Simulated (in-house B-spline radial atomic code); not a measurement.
# Mt²⁺: ionisation energy by several methods

An exercise on one series of results from a longer session: the logs are not shown, and one member is left open.

The numbers are computed with in-house B-spline radial atomic code version 1 (Dirac-Coulomb, several functionals; spherical all-electron atom at the radial basis limit), except any that are marked as measured or tabulated.

**What is computed**

```
element       : meitnerium (Z = 109)
charge        : +2
electrons     : 107
configuration : [Rn] 5f14 6d5 7s2
nucleus       : Fermi, rms radius 6.020 fm
```

Outer shells as boxes (Hund's rule):

[Rn] 5f14 6d5 7s2
```
[Rn] core
5f [↑↓][↑↓][↑↓][↑↓][↑↓][↑↓][↑↓]
6d [↑ ][↑ ][↑ ][↑ ][↑ ]
7s [↑↓]
```

The boxes only draw the filling; these runs are spin-restricted and spherical.

The configuration is taken from the isoelectronic series, and need not be the lowest at this charge.

The first run:

The run's settings:

```ini
Z = 109
electrons = 107.0
configuration = [Rn] 5f14 6d5 7s2
hamiltonian = dirac
method = lda,vwn
spin_polarised = False
nucleus = fermi
rms_radius = 6.019619753085271
mass_number = 277
atomic_mass = 277.153525
speed_of_light = 137.035999084
```

Among the steps run: LDA (VWN5); PW91, a GGA; BLYP, a GGA; OLYP, a GGA; RPBE, a GGA; relativistic LDA.

One of the session's tables, all rows but one given; the rest of the session is left out.

```
          method  ΔSCF (eV)
      LDA (VWN5)     30.426
relativistic LDA     30.304
            PW91          ?
            BLYP     30.020
            OLYP     29.852
            RPBE     29.965
```

**Question.** Estimate the row for PW91.

As computed: ΔSCF (eV): 30.168. In the column «ΔSCF (eV)» it lies between BLYP (30.020) and relativistic LDA (30.304).

Members of this set that are not shown: 8 used exact exchange with fractional occupations of an open shell, which is unsound here.

Run times: 6 timed runs behind this took 3.2 to 3.8 s of wall time each (median 3.3 s), on one thread (processor not recorded).
